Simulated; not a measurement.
# HfB3N: one candidate of a structure search, part 2 of 2

The task: take a trial cell of HfB3N to zero force and stress.

DFT PBE, scalar-relativistic, plane waves, PAW.

### Step 4. Coarse relaxation, continued

The end of the coarse run is made exact in the group found at a tolerance of 0.06 Å and reduced to its primitive cell.

File input.yaml:

```yaml
crystal:
  lattice:
    - [3.629187958, 0.0, 0.0]
    - [0.0, 3.629187958, 0.0]
    - [0.0, 0.0, 3.629187958]
  atoms:
    - { symbol: Hf, position: [0.5, 0.5, 0.5] }
    - { symbol: B, position: [0.5, 0.0, 0.0] }
    - { symbol: B, position: [0.0, 0.5, 0.0] }
    - { symbol: B, position: [0.0, 0.0, 0.5] }
    - { symbol: "N", position: [0.0, 0.0, 0.0] }
basis:
  ecutwfc: 420
kpoints:
  mp_grid: { grid: [6, 6, 6] }
hamiltonian:
  xc: pbe
scf:
  occupations: { method: gaussian, width: 0.1 }
  lower_state_search: "off"
output:
  forces: true
  stress: true
  eigenvalues: true
relax:
  adjacent_minimum: "off"
  f_tol: 0.04
  max_steps: 70
  cell: { stress_tol: 0.4 }
```

Command:

```
$ dft run input.yaml --threads 1 --pin off --max-ram 2560MiB --backend cpu --events-out ev --progress --plain --runs-dir out
```

What it wrote (excerpt; [...] marks lines left out):

```text
Warning: RAYON_NUM_THREADS=1 ignored (pool sized by the plan → 1); use --threads N
[...]
Pseudopotentials: kind: paw
Pseudopotential: Hf, paw, valence charge 26, recommended cutoff 420 eV (normal), Hf.paw
Pseudopotential: B, paw, valence charge 3, recommended cutoff 420 eV (normal), B.paw
Pseudopotential: N, paw, valence charge 5, recommended cutoff 420 eV (normal), N.paw
Functional definition: PBE
[...]
Crystal: 5 atoms, lattice volume = 47.800 Å³
Basis set: ecut = 420 eV, 925 PW (Γ), exchange–correlation on 50×50×50 points (8 copies of the dense FFT grid, shifted against one another)
Bands: 25, of which v1, the nominal top of the filled ones, is band 20 counted from 1 (19 counted from 0)
Symmetry: 48 space group operations
Space group: Pm-3m (ITA 221), of the structure as read, at distance tolerance 3.6e-5 Å
k-points: 20 of 216
[...]
       -0.000000      -0.378264       0.000000
        0.000000       0.000000      -0.378264
  P = ⅓ Tr σ = -0.3783 GPa (-3.783 kbar)
--- Band table (eV; the first three rows and the last of 20) ---
[... band rows left out ...]
[...]
--- Relaxed structure (2 steps of the walk, 2 accepted, 1 SCFs on fresh bases) ---
  F+E_penalty+E_count = -16566.65430544 eV   max|allowed force component| = 9.795e-30 eV/Å   (the final SCF, on the basis selected at the relaxed cell)
  cell:  # Å, volume = 47.2109 Å³
    - [3.6142159476138365, 0.0, -6.419766481290786e-35]
    - [1.9259299443872356e-34, 3.6142159476138365, -1.6049416203226965e-35]
    - [-9.629649721936178e-35, -1.6049416203226965e-35, 3.6142159476138365]
  atoms:
    - { symbol: Hf, position: [0.5, 0.5, 0.5] }
    - { symbol: B, position: [0.5, 1.768926425301111e-36, -1.768926425301112e-36] }
    - { symbol: B, position: [4.068530778192559e-35, 0.5, -6.191242488553895e-36] }
    - { symbol: B, position: [4.0685307781925596e-35, 1.7689264253011115e-36, 0.5] }
    - { symbol: N, position: [-1.0967343836866899e-34, 1.0613558551806674e-35, 2.6533896379516686e-36] }
```

Wall time 10 s (1 thread of Arm Neoverse N1, shared host); peak memory 0.33 GiB.

The steps of the relaxation:

```csv
step,E - E(step 1) (eV/cell),largest force component (eV/Å),pressure (GPa),volume (Å³)
1,0.0000,0.0000,-2.46,47.80
2,-0.0063,0.0000,-0.35,47.21
3,-0.0052,0.0000,-0.38,47.21
```

Step 1 is the start. Step 3 repeats the geometry before it on a plane-wave basis chosen anew for that cell, so its energy need not be comparable with the rows above.

|  | before | after | change |
| --- | --- | --- | --- |
| a (Å) | 3.629 | 3.614 | -0.4 % |
| b (Å) | 3.629 | 3.614 | -0.4 % |
| c (Å) | 3.629 | 3.614 | -0.4 % |
| volume (Å³/atom) | 9.56 | 9.44 | -1.2 % |
| shortest distance (Å) | 1.815 | 1.807 | -0.4 % |
| space group (0.01 Å) | Pm-3m | Pm-3m | same |

Forces and stress were held to the start's 48 operations: a distortion of lower symmetry was not tested.

### Step 5. Final relaxation

The end of the coarse run is made exact in the group found at a tolerance of 0.06 Å and reduced to its primitive cell.

File input.yaml:

```yaml
crystal:
  lattice:
    - [3.6142159476, 0.0, 0.0]
    - [0.0, 3.6142159476, 0.0]
    - [0.0, 0.0, 3.6142159476]
  atoms:
    - { symbol: Hf, position: [0.5, 0.5, 0.5] }
    - { symbol: B, position: [0.5, 0.0, 0.0] }
    - { symbol: B, position: [0.0, 0.5, 0.0] }
    - { symbol: B, position: [0.0, 0.0, 0.5] }
    - { symbol: "N", position: [0.0, 0.0, 0.0] }
basis:
  ecutwfc: 420
kpoints:
  mp_grid: { grid: [10, 10, 10] }
hamiltonian:
  xc: pbe
scf:
  occupations: { method: gaussian, width: 0.1 }
output:
  forces: true
  stress: true
  eigenvalues: true
relax:
  adjacent_minimum: "off"
  f_tol: 0.01
  max_steps: 80
  cell: { stress_tol: 0.05 }
```

Command:

```
$ dft run input.yaml --threads 1 --pin off --max-ram 2560MiB --backend cpu --events-out ev --progress --plain --runs-dir out
```

What it wrote (excerpt; [...] marks lines left out):

```text
Warning: RAYON_NUM_THREADS=1 ignored (pool sized by the plan → 1); use --threads N
[...]
[... 5 set-up lines as earlier in the session ...]
[...]
Crystal: 5 atoms, lattice volume = 47.211 Å³
Basis set: ecut = 420 eV, 925 PW (Γ), exchange–correlation on 50×50×50 points (8 copies of the dense FFT grid, shifted against one another)
Bands: 25, of which v1, the nominal top of the filled ones, is band 20 counted from 1 (19 counted from 0)
[... 2 set-up lines as earlier in the session ...]
k-points: 56 of 1000
[...]
       -0.000000       0.016705       0.000000
        0.000000       0.000000       0.016705
  P = ⅓ Tr σ = 0.0167 GPa (0.167 kbar)
--- Band table (eV; the first three rows and the last of 56) ---
[... band rows left out ...]
[...]
--- Relaxed structure (2 steps of the walk, 2 accepted, 1 SCFs on fresh bases) ---
  F+E_penalty+E_count = -16566.77056076 eV   max|allowed force component| = 1.011e-29 eV/Å   (the final SCF, on the basis selected at the relaxed cell)
  cell:  # Å, volume = 47.2402 Å³
    - [3.6149624315520357, -6.419766481290786e-35, 0.0]
    - [-6.419766481290786e-35, 3.6149624315520357, -1.0030885127016853e-36]
    - [0.0, -1.0030885127016853e-36, 3.6149624315520357]
  atoms:
    - { symbol: Hf, position: [0.5, 0.5, 0.5] }
    - { symbol: B, position: [0.5, -8.239460688727485e-39, 6.938493211562115e-39] }
    - { symbol: B, position: [2.2550102937577555e-38, 0.5, 2.6019349543358107e-39] }
    - { symbol: B, position: [2.255010293757687e-38, -1.6912577203182644e-38, 0.5] }
    - { symbol: N, position: [1.821354468035055e-38, 9.106772340175273e-39, 2.6019349543357934e-39] }
```

It took 22 s on 1 thread of Arm Neoverse N1, shared host; peak memory 0.36 GiB.

The steps of the relaxation:

| step | energy from step 1 (eV/cell) | largest force component (eV/Å) | pressure (GPa) | volume (Å³) |
| --- | --- | --- | --- | --- |
| 1 | 0.0000 | 0.0000 | 0.13 | 47.21 |
| 2 | 0.0000 | 0.0000 | 0.02 | 47.24 |
| 3 | 0.0000 | 0.0000 | 0.02 | 47.24 |

Step 1 is the start. Step 3 repeats the geometry before it on a plane-wave basis chosen anew for that cell, so its energy need not be comparable with the rows above.

|  | before | after | change |
| --- | --- | --- | --- |
| a (Å) | 3.614 | 3.615 | 0.0 % |
| b (Å) | 3.614 | 3.615 | 0.0 % |
| c (Å) | 3.614 | 3.615 | 0.0 % |
| volume (Å³/atom) | 9.44 | 9.45 | +0.1 % |
| shortest distance (Å) | 1.807 | 1.807 | 0.0 % |
| space group (0.01 Å) | Pm-3m | Pm-3m | same |

Forces and stress were held to the start's 48 operations: a distortion of lower symmetry was not tested.

### Step 6. Variant: mp_grid.shift [0.5, 0.5, 0.5], occupations.width 0.001

File input.yaml:

```yaml
crystal:
  lattice:
    - [3.6149624316, 0.0, 0.0]
    - [0.0, 3.6149624316, 0.0]
    - [0.0, 0.0, 3.6149624316]
  atoms:
    - { symbol: Hf, position: [0.5, 0.5, 0.5] }
    - { symbol: B, position: [0.5, 0.0, 0.0] }
    - { symbol: B, position: [0.0, 0.5, 0.0] }
    - { symbol: B, position: [0.0, 0.0, 0.5] }
    - { symbol: "N", position: [0.0, 0.0, 0.0] }
basis:
  ecutwfc: 420
kpoints:
  mp_grid: { grid: [10, 10, 10], shift: [0.5, 0.5, 0.5] }
hamiltonian:
  xc: pbe
scf:
  occupations: { method: gaussian, width: 0.001 }
output:
  forces: true
  eigenvalues: true
  stress: true
```

Command:

```
$ dft run input.yaml --threads 1 --pin off --max-ram 2560MiB --backend cpu --events-out ev --progress --plain --runs-dir out
```

What it wrote (excerpt; [...] marks lines left out):

```text
Warning: RAYON_NUM_THREADS=1 ignored (pool sized by the plan → 1); use --threads N
[...]
[... 5 set-up lines as earlier in the session ...]
[...]
Crystal: 5 atoms, lattice volume = 47.240 Å³
Basis set: ecut = 420 eV, 925 PW (Γ), exchange–correlation on 50×50×50 points (8 copies of the dense FFT grid, shifted against one another)
Bands: 25, of which v1, the nominal top of the filled ones, is band 20 counted from 1 (19 counted from 0)
[... 2 set-up lines as earlier in the session ...]
k-points: 35 of 1000
[...]
SCF iter   1: F=—  HF=-16566.746849 eV  |F-HF|=—  |Δ(HF+E_count)|=         —  Δρ=6.82e-3  dr2=4.62e-2  ethr=1.77e-3  ⟨swp⟩=4.5  Hψ=3105  notcnv=0
[...]
SCF iter   7: F=-16566.734030 eV  HF=-16566.734030 eV  |F-HF|=2.02e-8  |Δ(HF+E_count)|=   3.87e-7  Δρ=1.14e-5  dr2=4.89e-8  ethr=2.50e-10  ⟨swp⟩=5.2  Hψ=3674  notcnv=0
[...]
SCF converged after 7 iterations
Free energy (F): -16566.734030 eV
[...]
E sigma→0 (E₀):  -16566.734011 eV
Entropy (-TS):   -0.000037 eV (-0.007 meV/atom)
Fermi energy:    15.814131 eV
[...]
--- Forces (eV/Å), atoms counted from 1 ---
  atom   1  Hf     0.00000000    -0.00000000    -0.00000000
  atom   2  B     -0.00000000     0.00000000     0.00000000
  atom   3  B      0.00000000    -0.00000000     0.00000000
  atom   4  B     -0.00000000    -0.00000000     0.00000000
  atom   5  N     -0.00000000     0.00000000     0.00000000
[...]
--- Stress (GPa, compression-positive) ---
       -0.268751       0.000000       0.000000
       -0.000000      -0.268751      -0.000000
       -0.000000      -0.000000      -0.268751
  P = ⅓ Tr σ = -0.2688 GPa (-2.688 kbar)
--- Band table (eV; the first three rows and the last of 35) ---
[... band rows left out ...]
[...]
```

It took 5 s on 1 thread of Arm Neoverse N1, shared host; peak memory 0.33 GiB.

```
    run     ending        energy change  pressure (GPa)  gap (eV)  force (eV/Å)  cycles  time
 step 5  converged                    0             0.0      0.00          0.00       -  22 s
variant  converged  +6.3 meV/atom (σ→0)            -0.3      0.00          0.00       7   5 s
```

Changing the k-point mesh and smearing moves the energy by +6.3 meV/atom (σ→0 values). More than one kind of setting changed, and this run alone doesn't tell their shares apart.

### Step 7. What came out

The summary covers parts 1 to 2. Changes of volume or cell count from the first structure of part 1.

| quantity | value |
| --- | --- |
| symmetry at the end (tolerance 0.05 Å) | space group Pm-3m (No. 221) |
| conventional cell | a = 3.615 Å, b = 3.615 Å, c = 3.615 Å, α = 90.00°, β = 90.00°, γ = 90.00° |
| volume | 9.45 Å³/atom |
| energy over the elements (uncorrected; H, N, O, F and Cl as molecules) | +1.27 eV/atom |
| gap on the mesh | none (metal) |

In words: The space group Pm-3m (No. 221) is kept, and the volume per atom shrinks by 16.4 % from the first guess. The formation energy is positive, so the separate elements lie lower. No finished test with a distortion of lower symmetry is shown, so the end may be a saddle point. The runs treat Hf without spin-orbit coupling.
